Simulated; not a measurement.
# Cd5Pt3: what a guessed cell relaxes into, part 3 of 4

Where does this trial cell of Cd5Pt3 go when cell and atoms are let free?

DFT PBE, scalar-relativistic, plane waves, PAW. Earlier steps stand in the parts before.

## Step 4: Relaxation on the finer mesh

The end of the coarse run is made exact in the group found at a tolerance of 0.06 Å and reduced to its primitive cell.

Contents of input.yaml:

```yaml
crystal:
  lattice:
    - [0.0, 5.9116520281, 5.9116520281]
    - [5.9116520281, 0.0, 5.9116520281]
    - [5.9116520281, 5.9116520281, 0.0]
  atoms:
    - { symbol: Cd, position: [0.25, 0.25, 0.25] }
    - { symbol: Cd, position: [0.6251536667, 0.124539, 0.6251536667] }
    - { symbol: Cd, position: [0.6251536667, 0.6251536667, 0.6251536667] }
    - { symbol: Cd, position: [0.124539, 0.6251536667, 0.6251536667] }
    - { symbol: Cd, position: [0.6251536667, 0.6251536667, 0.124539] }
    - { symbol: Pt, position: [0.0, 0.0, 0.0] }
    - { symbol: Pt, position: [0.5, 0.5, 0.5] }
    - { symbol: Pt, position: [0.75, 0.75, 0.75] }
basis:
  ecutwfc: 420
kpoints:
  mp_grid: { grid: [6, 6, 6] }
hamiltonian:
  xc: pbe
scf:
  occupations: { method: gaussian, width: 0.1 }
output:
  forces: true
  stress: true
  eigenvalues: true
  write_density: true
  write_potential: true
  elf: true
  volumetric_format: npy
relax:
  adjacent_minimum: "off"
  f_tol: 0.01
  max_steps: 80
  cell: { stress_tol: 0.05 }
```

On the command line:

```
dft run input.yaml --threads 1 --pin off --max-ram 2560MiB --backend cpu --events-out ev --progress --plain --runs-dir out
```

The log of the run:

```text
Warning: RAYON_NUM_THREADS=1 ignored (pool sized by the plan → 1); use --threads N
Engine: dft, x86_64-unknown-linux-gnu
Pseudopotentials: kind: paw
Pseudopotential: Cd, paw, valence charge 20, recommended cutoff 420 eV (normal), Cd.paw
Pseudopotential: Pt, paw, valence charge 18, recommended cutoff 420 eV (normal), Pt.paw
Functional definition: PBE
  parameter kappa = 0.804
  parameter beta = 0.06672455060314922
  exchange = pbe_x(kappa = kappa, mu = beta*pi^2/3)
  correlation = pbe_c(beta = beta)
Crystal: 8 atoms, lattice volume = 413.196 Å³
Basis set: ecut = 420 eV, 7991 PW (Γ), exchange–correlation on 120×120×120 points (8 copies of the dense FFT grid, shifted against one another)
Bands: 93, of which v1, the nominal top of the filled ones, is band 77 counted from 1 (76 counted from 0)
Symmetry: 24 space group operations
Space group: F-43m (ITA 216), of the structure as read, at distance tolerance 7.4e-5 Å
k-points: 16 of 216 (time reversal used)
Non-local potential: Cd, projectors of the file, l = 0: 3, l = 1: 2, l = 2: 2, l = 3: 1
Non-local potential: Pt, projectors of the file, l = 0: 3, l = 1: 2, l = 2: 2, l = 3: 1
PAW form: soft (Blöchl's): semilocal exchange-correlation on the pseudo side does not see the compensation charge
PAW one-centre angular grid: Cd, 590 points (default); XC on 64 Gauss nodes
PAW one-centre angular grid: Pt, 590 points (default); XC on 64 Gauss nodes
Initial density: superposition of atomic densities (neutral atoms: chi_scale 0, normalization atom), corrected by the library's trained network
Initial wavefunctions: pseudopotential atomic-orbital guess
Functional: x = pbe(κ = 0.804, μ = 0.2195149727645171), c = pbe(β = 0.06672455060314922)
SCF iter   1: F=—  HF=-78832.724600 eV  |F-HF|=—  |Δ(HF+E_count)|=         —  Δρ=1.44e-2  dr2=4.07e0  ethr=1.77e-3  ⟨swp⟩=6.1  Hψ=5409  notcnv=0  defer=11
preconditioner: auto → LDOS  [metal: Δε(μ)=0.015 eV  Ē_g=8.520 eV  σ=0.100 eV  W_gap=0.09  n_scr=64 (ndim 8)  ℏωp=17.3 eV  f_vac=0.428  D(μ)=9.53/eV (n_scr^D=58)  β→1.0]
SCF iter   2: F=—  HF=-78832.911742 eV  |F-HF|=—  |Δ(HF+E_count)|=   1.87e-1  Δρ=3.43e-2  dr2=1.24e1  ethr=1.77e-3  ⟨swp⟩=2.0  Hψ=1891  notcnv=0  defer=145  recentre
SCF iter   3: F=—  HF=-78832.599052 eV  |F-HF|=—  |Δ(HF+E_count)|=   3.13e-1  Δρ=1.11e-2  dr2=1.80e0  ethr=1.77e-3  ⟨swp⟩=2.0  Hψ=1921  notcnv=0  defer=17
SCF iter   4: F=—  HF=-78832.523117 eV  |F-HF|=—  |Δ(HF+E_count)|=   7.59e-2  Δρ=6.47e-4  dr2=4.23e-3  ethr=1.17e-3  ⟨swp⟩=1.4  Hψ=1372  notcnv=0  defer=27
SCF iter   5: F=—  HF=-78832.526005 eV  |F-HF|=—  |Δ(HF+E_count)|=   2.89e-3  Δρ=1.90e-3  dr2=4.53e-2  ethr=2.74e-6  ⟨swp⟩=2.7  Hψ=2524  notcnv=0  defer=125
SCF iter   6: F=—  HF=-78832.524787 eV  |F-HF|=—  |Δ(HF+E_count)|=   1.22e-3  Δρ=2.06e-4  dr2=5.46e-4  ethr=2.74e-6  ⟨swp⟩=2.0  Hψ=1758  notcnv=0  defer=125
SCF iter   7: F=—  HF=-78832.524782 eV  |F-HF|=—  |Δ(HF+E_count)|=   5.09e-6  Δρ=1.32e-4  dr2=1.67e-4  ethr=3.55e-7  ⟨swp⟩=2.0  Hψ=1432  notcnv=0  defer=125
SCF iter   8: F=—  HF=-78832.524789 eV  |F-HF|=—  |Δ(HF+E_count)|=   7.11e-6  Δρ=2.58e-5  dr2=5.85e-6  ethr=1.09e-7  ⟨swp⟩=1.0  Hψ=1352  notcnv=0  defer=125
SCF iter   9: F=—  HF=-78832.525237 eV  |F-HF|=—  |Δ(HF+E_count)|=   4.48e-4  Δρ=2.14e-5  dr2=4.07e-6  ethr=3.80e-9  ⟨swp⟩=2.0  Hψ=1699  notcnv=0  defer=125
SCF iter  10: F=—  HF=-78832.525237 eV  |F-HF|=—  |Δ(HF+E_count)|=   1.52e-7  Δρ=4.77e-6  dr2=1.92e-7  ethr=2.65e-9  ⟨swp⟩=1.0  Hψ=1352  notcnv=0  defer=125
SCF iter  11: F=—  HF=-78832.525237 eV  |F-HF|=—  |Δ(HF+E_count)|=   1.08e-9  Δρ=4.39e-6  dr2=2.21e-7  ethr=6.49e-11  ⟨swp⟩=13.2  Hψ=9290  notcnv=0
SCF iter  12: F=-78832.525237 eV  HF=-78832.525237 eV  |F-HF|=4.22e-9  |Δ(HF+E_count)|=   6.10e-9  Δρ=7.25e-7  dr2=5.67e-9  ethr=6.49e-11  ⟨swp⟩=5.5  Hψ=7300  notcnv=0
SCF 1 converged in 12 iterations: F = -78832.525237 eV  dr2 = 5.67e-9
relax step   1: F+E_penalty+E_count = -78832.52523657 eV  Δ(F+E_penalty+E_count) = +0.000e0 eV  max|allowed force component| = 2.935e-3 eV/Å  Δτ_max = 0.0000 Å  P = +0.126 GPa  Ω = 413.196 Å³  (12 SCF iters, dr2 threshold 1.00e-7 eV, accepted)
[... 13 lines left out ...]
relax step   2: F+E_penalty+E_count = -78832.52590873 eV  Δ(F+E_penalty+E_count) = -6.722e-4 eV  max|allowed force component| = 2.908e-3 eV/Å  Δτ_max = 0.0006 Å  P = +0.058 GPa  Ω = 414.812 Å³  energy of the carried Pulay correction = -2.574e-4 eV  (7 SCF iters, dr2 threshold 4.00e-8 eV, accepted)
[... 13 lines left out ...]
relax step   3: F+E_penalty+E_count = -78832.52560580 eV  Δ(F+E_penalty+E_count) = +3.029e-4 eV  max|allowed force component| = 2.883e-2 eV/Å  Δτ_max = 0.0031 Å  P = -0.010 GPa  Ω = 416.475 Å³  energy of the carried Pulay correction = -5.213e-4 eV  (8 SCF iters, dr2 threshold 8.48e-9 eV, rejected (line search))
[... 14 lines left out ...]
relax step   4: F+E_penalty+E_count = -78832.52599129 eV  Δ(F+E_penalty+E_count) = -8.256e-5 eV  max|allowed force component| = 1.278e-3 eV/Å  Δτ_max = 0.0002 Å  P = +0.024 GPa  Ω = 415.643 Å³  energy of the carried Pulay correction = -3.894e-4 eV  (10 SCF iters, accepted)
[... 11 lines left out ...]
relax step   5: F+E_penalty+E_count = -78832.52635920 eV  Δ(F+E_penalty+E_count) = -3.679e-4 eV  max|allowed force component| = 1.277e-3 eV/Å  Δτ_max = 0.0000 Å  P = +0.023 GPa  Ω = 415.643 Å³  stress off target by 2.31e-2 GPa  SCF on the basis re-selected at this cell (its energy is not comparable with the rows above)  (6 SCF iters)
basis re-selected at this cell: Δ(F+E_penalty+E_count) = -3.679e-4 eV, ΔP = -0.001 GPa vs the last step (what re-selecting the basis moved, of the pressure what is left beyond the Pulay correction that the steps carried, after the strain that the cell walked since its last selection, with what the two solves' SCF thresholds leave and, on support functions, any second-order correction that the steps lacked; it is no measure of the basis error at this ecutwfc). This SCF's stress stands 2.31e-2 GPa from its target on what of the cell is left free (relax.cell.stress_tol is 5.00e-2 GPa) and its largest allowed force component is 1.28e-3 eV/Å (relax.f_tol is 1.00e-2 eV/Å): within both
SCF converged after 6 iterations
Free energy (F): -78832.526359 eV
Harris-Foulkes:  -78832.526359 eV  (|F-HF|=5.82e-11)
Internal energy: -78832.433863 eV  (E = F + TS)
E sigma→0 (E₀):  -78832.480111 eV
Entropy (-TS):   -0.092496 eV (-11.562 meV/atom)
Fermi energy:    3.010350 eV
--- Per-component energies (eV) ---
  E_band       = -4385.779336
  E_kinetic    = 4443.514061
  E_local      = -35614.984873  (includes V_loc(G=0)·N_el)
  E_nonlocal   = 769.218582
  E_hartree    = 15794.666090
  E_xc         = -1657.585596
  E_vxc        = -1999.498630  (∫ρ·V_xc dr)
  E_paw        = -48781.198776  (= ΣΔE_a)
  E_vpaw       = -3573.361388  (= ΣTr[D̂ρ^β])
  E_aug_tail   = 0.000647  (compensation charges beyond the density's cutoff)
  E_ewald      = -13786.063998
  E_smearing   = -0.092496  (= −TS)
  E_closure    = 0.000000  (closes the sum)
  Σ components = -78832.526359   (vs F -78832.526359, Δ=0.00e0)
--- Forces (eV/Å), atoms counted from 1 ---
  atom   1  Cd     0.00000000     0.00000000     0.00000000
  atom   2  Cd     0.00127743    -0.00127743     0.00127743
  atom   3  Cd    -0.00127743    -0.00127743    -0.00127743
  atom   4  Cd    -0.00127743     0.00127743     0.00127743
  atom   5  Cd     0.00127743     0.00127743    -0.00127743
  atom   6  Pt    -0.00000000     0.00000000     0.00000000
  atom   7  Pt     0.00000000     0.00000000    -0.00000000
  atom   8  Pt    -0.00000000    -0.00000000     0.00000000
  max |Σ_I F_I| component: 1.33e-17 eV/Å
--- Stress (GPa, compression-positive) ---
        0.023072       0.000000       0.000000
        0.000000       0.023072       0.000000
        0.000000      -0.000000       0.023072
  P = ⅓ Tr σ = 0.0231 GPa (0.231 kbar)
--- Band table (eV; the first three rows and the last of 16) ---
  k-point 0: bands = ["-98.8843", "-98.8842", "-98.8842", "-98.8842", "-98.3029", "-94.1635", "-94.1365", "-92.4837", "-59.9482", "-59.9482", "-59.9482", "-59.9482", "-59.9482", "-59.9481", "-59.9481", "-59.9481", "-59.9394", "-59.9394", "-59.9394", "-59.9382", "-59.3627", "-59.3627", "-59.3627", "-48.4413", "-48.4413", "-48.4413", "-48.4169", "-48.4169", "-48.4169", "-46.7929", "-46.7929", "-46.7929", "-5.3765", "-5.1823", "-5.1823", "-5.1823", "-4.9806", "-4.9806", "-4.8709", "-4.8709", "-4.8709", "-4.7333", "-4.7333", "-4.7333", "-4.7317", "-4.7317", "-4.7317", "-4.7107", "-4.7107", "-4.6882", "-4.6882", "-4.6882", "-4.1671", "-4.1671", "-4.1656", "-4.1656", "-4.1656", "-1.4200", "0.3037", "0.3398", "0.3398", "0.3398", "0.7568", "0.7568", "0.7568", "0.8597", "0.8597", "1.5497", "1.5497", "1.9805", "2.8017", "2.8017", "2.8017", "2.8542", "2.8542", "3.1211", "3.1211", "3.1211", "3.1321", "4.2903", "4.2903", "4.2903", "6.4729", "6.4729", "6.4729", "6.7035", "6.7035", "8.2393", "8.2393", "8.2393", "8.8176", "8.8497", "8.8497"]
[... 3 lines left out ...]
--- Relaxed structure (4 steps of the walk, 3 accepted, 1 SCFs on fresh bases) ---
  F+E_penalty+E_count = -78832.52635920 eV   max|allowed force component| = 1.277e-3 eV/Å   (the final SCF, on the basis selected at the relaxed cell)
  cell:  # Å, volume = 415.6429 Å³
    - [3.9659922434154454e-35, 5.9232961617478255, 5.9232961617478255]
    - [5.9232961617478255, 7.138753025721275e-34, 5.9232961617478255]
    - [5.9232961617478255, 5.9232961617478255, 5.486738275800399e-34]
  atoms:
    - { symbol: Cd, position: [0.24999999999999994, 0.24999999999999994, 0.24999999999999994] }
    - { symbol: Cd, position: [0.625175196518225, 0.12447441044532515, 0.625175196518225] }
    - { symbol: Cd, position: [0.625175196518225, 0.625175196518225, 0.625175196518225] }
    - { symbol: Cd, position: [0.12447441044532515, 0.625175196518225, 0.625175196518225] }
    - { symbol: Cd, position: [0.625175196518225, 0.625175196518225, 0.12447441044532515] }
    - { symbol: Pt, position: [3.582048398772899e-21, 7.164096797544707e-22, -2.4357929111656078e-21] }
    - { symbol: Pt, position: [0.5, 0.5, 0.5] }
    - { symbol: Pt, position: [0.75, 0.75, 0.75] }
```

It took 4.3 min on 1 thread of Intel Xeon at 2.70GHz, shared host; peak memory 0.9 GiB.

Relaxation path:

| step | E - E(step 1) (eV/cell) | largest force component (eV/Å) | pressure (GPa) | volume (Å³) |
| --- | --- | --- | --- | --- |
| 1 | 0.0000 | 0.0029 | 0.13 | 413.20 |
| 2 | -0.0007 | 0.0029 | 0.06 | 414.81 |
| 3 | -0.0004 | 0.0288 | -0.01 | 416.48 |
| 4 | -0.0008 | 0.0013 | 0.02 | 415.64 |
| 5 | -0.0011 | 0.0013 | 0.02 | 415.64 |

Step 1 is the start. Step 5 repeats the geometry before it on a plane-wave basis chosen anew for that cell, so its energy need not be comparable with the rows above. Step 3 was tried and not accepted.

Lengths and angles in the start's conventional setting:

|  | before | after | change |
| --- | --- | --- | --- |
| a (Å) | 11.823 | 11.847 | +0.2 % |
| b (Å) | 11.823 | 11.847 | +0.2 % |
| c (Å) | 11.823 | 11.847 | +0.2 % |
| volume (Å³/atom) | 51.65 | 51.96 | +0.6 % |
| shortest distance (Å) | 2.557 | 2.561 | +0.2 % |
| space group (0.01 Å) | F-43m | F-43m | same |

Forces and stress were held to the start's 24 operations: a distortion of lower symmetry was not tested.

Axes a, b and c in the maps are those of this run's conventional cell (a, b, c = 11.847, 11.847, 11.847 Å).

Density in a lattice plane of the grid's cell (edges 11.85 and 11.85 Å, at 0.250 of the third edge), which holds Cd and Pt.

Values in e/Å³, 12 rows by 12 columns:
```
 0.01  0.01  0.01  0.02  0.01  0.01  0.01  0.04  0.06  0.05  0.06  0.04
 0.01  0.01  0.11  0.62  0.11  0.01  0.01  0.06  0.23  0.88  0.23  0.06
 0.01  0.02  0.62 25.02  0.62  0.02  0.01  0.05  0.88 12.06  0.88  0.05
 0.01  0.01  0.11  0.62  0.11  0.01  0.01  0.06  0.23  0.88  0.23  0.06
 0.01  0.01  0.01  0.02  0.01  0.01  0.01  0.04  0.06  0.05  0.06  0.04
 0.01  0.01  0.01  0.01  0.01  0.01  0.01  0.01  0.01  0.01  0.01  0.01
 0.01  0.04  0.06  0.05  0.06  0.04  0.01  0.01  0.01  0.02  0.01  0.01
 0.01  0.06  0.23  0.88  0.23  0.06  0.01  0.01  0.11  0.62  0.11  0.01
 0.01  0.05  0.88 12.06  0.88  0.05  0.01  0.02  0.62 25.02  0.62  0.02
 0.01  0.06  0.23  0.88  0.23  0.06  0.01  0.01  0.11  0.62  0.11  0.01
 0.01  0.04  0.06  0.05  0.06  0.04  0.01  0.01  0.01  0.02  0.01  0.01
 0.01  0.01  0.01  0.01  0.01  0.01  0.01  0.01  0.01  0.01  0.01  0.01
```
Columns run along the first of these edges and rows up along the second, over one cell in 12 and 12 even steps from the bottom left corner. Atoms in the plane (fractional): Cd at (0.25, 0.75), Cd at (0.75, 0.25), Pt at (0.25, 0.25), Pt at (0.75, 0.75).

ELF in the same plane.

Values, 12 rows by 12 columns:
```
0.05 0.01 0.07 0.24 0.07 0.01 0.05 0.18 0.18 0.17 0.18 0.18
0.05 0.07 0.28 0.29 0.28 0.07 0.05 0.18 0.30 0.40 0.30 0.18
0.02 0.24 0.29 0.90 0.29 0.24 0.02 0.17 0.40 0.68 0.40 0.17
0.05 0.07 0.28 0.29 0.28 0.07 0.05 0.18 0.30 0.40 0.30 0.18
0.05 0.01 0.07 0.24 0.07 0.01 0.05 0.17 0.18 0.17 0.18 0.18
0.02 0.05 0.05 0.02 0.05 0.05 0.02 0.05 0.05 0.02 0.05 0.05
0.05 0.18 0.18 0.17 0.18 0.18 0.05 0.01 0.07 0.24 0.07 0.01
0.05 0.18 0.30 0.40 0.30 0.18 0.05 0.07 0.28 0.29 0.28 0.07
0.02 0.17 0.40 0.68 0.40 0.17 0.02 0.24 0.29 0.90 0.29 0.24
0.05 0.18 0.30 0.40 0.30 0.18 0.05 0.07 0.28 0.29 0.28 0.07
0.05 0.17 0.18 0.17 0.18 0.18 0.05 0.01 0.07 0.24 0.07 0.01
0.02 0.05 0.05 0.02 0.05 0.05 0.02 0.05 0.05 0.02 0.05 0.05
```
Columns run along the first of these edges and rows up along the second, over one cell in 12 and 12 even steps from the bottom left corner. Atoms in the plane (fractional): Cd at (0.25, 0.75), Cd at (0.75, 0.25), Pt at (0.25, 0.25), Pt at (0.75, 0.75).

Both are smooth fields of the valence electrons: close to the nuclei they are not physical.

(Continued in part 4 of 4.)
